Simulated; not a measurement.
# BiSb2O2: one candidate of a structure search, part 2 of 2

The task: take a trial cell of BiSb2O2 to zero force and stress.

DFT PBE, scalar-relativistic, plane waves, PAW. Earlier steps stand in the parts before.

## Step 4: Final relaxation

The end of the coarse run is made exact in the group found at a tolerance of 0.06 Å and reduced to its primitive cell.

input.yaml

```yaml
crystal:
  lattice:
    - [3.8261403958, 0.0, 0.0]
    - [-1.9130701979, 3.3135347812, 0.0]
    - [0.0, 0.0, 8.2275238474]
  atoms:
    - { symbol: Sb, position: [0.3333333333, 0.6666666667, 0.3168500034] }
    - { symbol: Sb, position: [0.6666666667, 0.3333333333, 0.6831499966] }
    - { symbol: Bi, position: [0.0, 0.0, 0.0] }
    - { symbol: O, position: [0.3333333333, 0.6666666667, 0.5998430193] }
    - { symbol: O, position: [0.6666666667, 0.3333333333, 0.4001569807] }
basis:
  ecutwfc: 420
kpoints:
  mp_grid: { grid: [12, 12, 6] }
hamiltonian:
  xc: pbe
scf:
  occupations: { method: gaussian, width: 0.1 }
output:
  forces: true
  stress: true
  eigenvalues: true
  write_density: true
  write_potential: true
  elf: true
  volumetric_format: npy
relax:
  adjacent_minimum: "off"
  f_tol: 0.01
  max_steps: 80
  cell: { stress_tol: 0.05 }
```

On the command line:

```sh
> dft run input.yaml --threads 1 --pin off --max-ram 2560MiB --backend cpu --events-out ev --progress --plain --runs-dir out
```

Standard output, shortened:

```text
Warning: RAYON_NUM_THREADS=1 ignored (pool sized by the plan → 1); use --threads N
[...]
Pseudopotentials: kind: paw
Pseudopotential: Sb, paw, valence charge 15, recommended cutoff 420 eV (normal), Sb.paw
Pseudopotential: Bi, paw, valence charge 15, recommended cutoff 420 eV (normal), Bi.paw
Pseudopotential: O, paw, valence charge 6, recommended cutoff 420 eV (normal), O.paw
Functional definition: PBE
[...]
Crystal: 5 atoms, lattice volume = 104.309 Å³
Basis set: ecut = 420 eV, 2043 PW (Γ), exchange–correlation on 54×54×120 points (8 copies of the dense FFT grid, shifted against one another)
Bands: 35, of which v1, the nominal top of the filled ones, is band 29 counted from 1 (28 counted from 0)
Symmetry: 12 space group operations
Space group: P-3m1 (ITA 164), of the structure as read, at distance tolerance 4.7e-5 Å
k-points: 100 of 864
[...]
        0.000000      -0.000000       0.041691
  P = ⅓ Tr σ = 0.0174 GPa (0.174 kbar)
--- Band table (eV; the first three rows and the last of 100) ---
[...]
--- Relaxed structure (3 steps of the walk, 3 accepted, 1 SCFs on fresh bases) ---
  F+E_penalty+E_count = -26497.80331637 eV   max|allowed force component| = 1.207e-3 eV/Å   (the final SCF, on the basis selected at the relaxed cell)
  cell:  # Å, volume = 104.8798 Å³
    - [3.8210506109493534, -1.0853494887849249e-32, 3.346800393036831e-18]
    - [-1.9105253054746767, 3.30912689822819, -1.6734001965184143e-18]
    - [7.19677722136402e-18, 1.7952895442735296e-33, 8.294606840533685]
  atoms:
    - { symbol: Sb, position: [0.3333333333333333, 0.6666666666666666, 0.31859276730729885] }
    - { symbol: Sb, position: [0.6666666666666666, 0.3333333333333333, 0.6814072326927011] }
    - { symbol: Bi, position: [-1.619777326055066e-34, -6.199799940733975e-35, 2.1084393168000333e-20] }
    - { symbol: O, position: [0.3333333333333333, 0.6666666666666666, 0.5985345417042136] }
    - { symbol: O, position: [0.6666666666666666, 0.3333333333333333, 0.4014654582957864] }
```

Wall time 3.1 min (1 thread of Intel Xeon at 2.50GHz (Skylake/Cascade Lake), shared host); peak memory 0.61 GiB.

Relaxation path:

```csv
step,energy from step 1 (eV/cell),largest force component (eV/Å),pressure (GPa),volume (Å³)
1,0.0000,0.0664,0.14,104.31
2,-0.0008,0.0262,-0.07,104.96
3,-0.0011,0.0013,0.00,104.88
4,-0.0022,0.0012,0.02,104.88
```

Step 1 is the start. Step 4 repeats the geometry before it on a plane-wave basis chosen anew for that cell, so its energy need not be comparable with the rows above.

|  | before | after | change |
| --- | --- | --- | --- |
| a (Å) | 3.826 | 3.821 | -0.1 % |
| b (Å) | 3.826 | 3.821 | -0.1 % |
| c (Å) | 8.228 | 8.295 | +0.8 % |
| volume (Å³/atom) | 20.86 | 20.98 | +0.5 % |
| shortest distance (Å) | 2.313 | 2.311 | -0.1 % |
| space group (0.01 Å) | P-3m1 | P-3m1 | same |

Forces and stress were held to the start's 12 operations: a distortion of lower symmetry was not tested.

Density in a lattice plane of the grid's cell (edges 3.82 and 8.29 Å, at 0.333 of the third edge), which holds Sb and O.

Ten even steps from '0' (0.04 e/Å³) to '9' (17.51 e/Å³):
```
000000000000
000000000000
000000000000
000000000000
000000012100
000000159510
000000147410
000000001000
000000000000
000000000000
000000012100
000000024200
000000012100
000000000000
000000000000
000000000000
000000000000
000000000000
000000000000
000000000000
```
Columns run along the first of these edges and rows up along the second, over one cell in 12 and 20 even steps from the bottom left corner. Atoms in the plane (fractional): Sb at (0.67, 0.68), O at (0.67, 0.40).

ELF in the same plane.

Values, 12 rows by 6 columns:
```
0.38 0.42 0.38 0.21 0.15 0.21
0.23 0.25 0.23 0.42 0.49 0.41
0.31 0.08 0.31 0.39 0.15 0.38
0.24 0.20 0.25 0.21 0.00 0.21
0.18 0.36 0.20 0.27 0.27 0.27
0.05 0.10 0.06 0.37 0.71 0.37
0.18 0.22 0.20 0.80 0.47 0.78
0.24 0.37 0.25 0.65 0.82 0.64
0.31 0.45 0.31 0.09 0.17 0.10
0.23 0.31 0.23 0.08 0.04 0.08
0.38 0.40 0.38 0.22 0.14 0.23
0.40 0.41 0.40 0.27 0.18 0.28
```
Columns run along the first of these edges and rows up along the second, over one cell in 6 and 12 even steps from the bottom left corner. Atoms in the plane (fractional): Sb at (0.67, 0.68), O at (0.67, 0.40).

Both are smooth fields of the valence electrons: close to the nuclei they are not physical.

The highest ELF values outside the cores: 0.84 in the shell around O, 0.6 Å from O; 0.50 beside Bi, off the lines to its neighbours, 1.4 Å from Bi; 0.49 beside Sb, off the lines to its neighbours, 1.3 Å from Sb.

## Step 5: Changed: xc r2scan, pseudopotentials.kind nc, pseudopotentials.accuracy standard

input.yaml

```yaml
crystal:
  lattice:
    - [3.8210506109, 0.0, 0.0]
    - [-1.9105253055, 3.3091268982, 0.0]
    - [0.0, 0.0, 8.2946068405]
  atoms:
    - { symbol: Sb, position: [0.3333333333, 0.6666666667, 0.3185927673] }
    - { symbol: Sb, position: [0.6666666667, 0.3333333333, 0.6814072327] }
    - { symbol: Bi, position: [0.0, 0.0, 0.0] }
    - { symbol: O, position: [0.3333333333, 0.6666666667, 0.5985345417] }
    - { symbol: O, position: [0.6666666667, 0.3333333333, 0.4014654583] }
basis:
  ecutwfc: 420
kpoints:
  mp_grid: { grid: [12, 12, 6] }
hamiltonian:
  xc: r2scan
  pseudopotentials: { kind: nc, accuracy: standard }
scf:
  occupations: { method: gaussian, width: 0.1 }
output:
  forces: true
  eigenvalues: true
  stress: true
```

On the command line:

```sh
> dft run input.yaml --threads 1 --pin off --max-ram 2560MiB --backend cpu --events-out ev --progress --plain --runs-dir out
```

Standard output, shortened:

```text
Warning: basis.ecutwfc = 420 eV is below the records' recommended 1142.878222 eV, and the density's cutoff is lower with it unless basis.ecutrho_ratio is high enough to keep the records' density cutoff: compare with a run at a higher cutoff
Warning: hamiltonian.xc reads the kinetic-energy density τ on the library's norm-conserving files, and those of Sb, Bi, O were made for PBE. This build holds files of Sb, Bi, O that were made for r²SCAN, which a deck under this functional can read where it names no table [...]
Warning: RAYON_NUM_THREADS=1 ignored (pool sized by the plan → 1); use --threads N
[...]
Pseudopotentials: kind: nc
Pseudopotential: Sb, nc, valence charge 15, recommended cutoff 1088.45545 eV (normal), Sb.nc.paw (PseudoDojo's, or run here from an input of PseudoDojo's; its table is named by hamiltonian.pseudopotentials.accuracy)
Pseudopotential: Bi, nc, valence charge 15, recommended cutoff 897.975746 eV (normal), Bi.nc.paw (PseudoDojo's, or run here from an input of PseudoDojo's; its table is named by hamiltonian.pseudopotentials.accuracy)
[...]
Symmetry: 12 space group operations
Space group: P-3m1 (ITA 164), of the structure as read, at distance tolerance 4.7e-5 Å
k-points: 100 of 864
[...]
SCF iter   1: F=—  HF=-8036.560944 eV  |F-HF|=—  |Δ(HF+E_count)|=         —  Δρ=3.49e-1  dr2=7.81e1  dr2_τ=4.67e2  ethr=3.10e-3  ⟨swp⟩=6.2  Hψ=17189  notcnv=0  defer=2
[...]
SCF iter  11: F=-8015.661105 eV  HF=-8015.661105 eV  |F-HF|=5.09e-10  |Δ(HF+E_count)|=   2.19e-8  Δρ=3.50e-6  dr2=1.41e-8  dr2_τ=9.48e-9  ethr=1.75e-10  ⟨swp⟩=11.2  Hψ=15364  notcnv=0
[...]
SCF converged after 11 iterations
Free energy (F): -8015.661105 eV
[...]
E sigma→0 (E₀):  -8015.657891 eV
Entropy (-TS):   -0.006428 eV (-1.286 meV/atom)
Fermi energy:    10.925686 eV
[...]
--- Forces (eV/Å), atoms counted from 1 ---
  atom   1  Sb    -0.00000000     0.00000000     0.61652550
  atom   2  Sb     0.00000000    -0.00000000    -0.61652550
  atom   3  Bi    -0.00000000    -0.00000000     0.00000000
  atom   4  O     -0.00000000     0.00000000    -0.01648150
  atom   5  O      0.00000000    -0.00000000     0.01648150
[...]
--- Stress (GPa, compression-positive) ---
       -5.092186       0.000000       0.000000
        0.000000      -5.092186       0.000000
        0.000000       0.000000      -4.550120
  P = ⅓ Tr σ = -4.9115 GPa (-49.115 kbar)
--- Band table (eV; the first three rows and the last of 100) ---
[...]
```

Run time: 80 s. Hardware: 1 thread of Intel Xeon at 2.50GHz (Skylake/Cascade Lake), shared host; peak memory 0.6 GiB.

```tsv
run	ending	energy change	pressure (GPa)	gap (eV)	force (eV/Å)	cycles	time
step 4	converged	-	0.0	0.00	0.00	-	3.1 min
variant	converged	not comparable	-4.9	0.00	0.62	11	80 s
```

After a change of functional and potentials the difference of the totals has no physical meaning; the pressure goes from 0.0 to -4.9 GPa and the largest force goes from 0.00 to 0.62 eV/Å. The cutoff is far under what these potentials recommend, so these values carry a basis error that can be large.

## Step 6: Results

This closing draws on all 2 parts. Changes of volume or cell count from the first structure of part 1.

```
                                                              quantity                                                                       value
                                symmetry at the end (tolerance 0.05 Å)                                                 space group P-3m1 (No. 164)
                                                     conventional cell  a = 3.821 Å, b = 3.821 Å, c = 8.295 Å, α = 90.00°, β = 90.00°, γ = 120.00°
                                                                volume                                                               20.98 Å³/atom
energy over the elements (uncorrected; H, N, O, F and Cl as molecules)                                                               -0.47 eV/atom
                                                       gap on the mesh                                                                none (metal)
```

What this shows: The space group P-3m1 (No. 164) is kept, and the volume per atom grows by 8.5 % from the first guess. It lies below the elements, which doesn't yet make it stable: competing phases were not computed in this session. No finished test with a distortion of lower symmetry is shown, so the end may be a saddle point. Spin-orbit coupling is left out for Bi, Sb. Spin polarisation is off in the runs that give these values; a magnetic solution could lie lower.
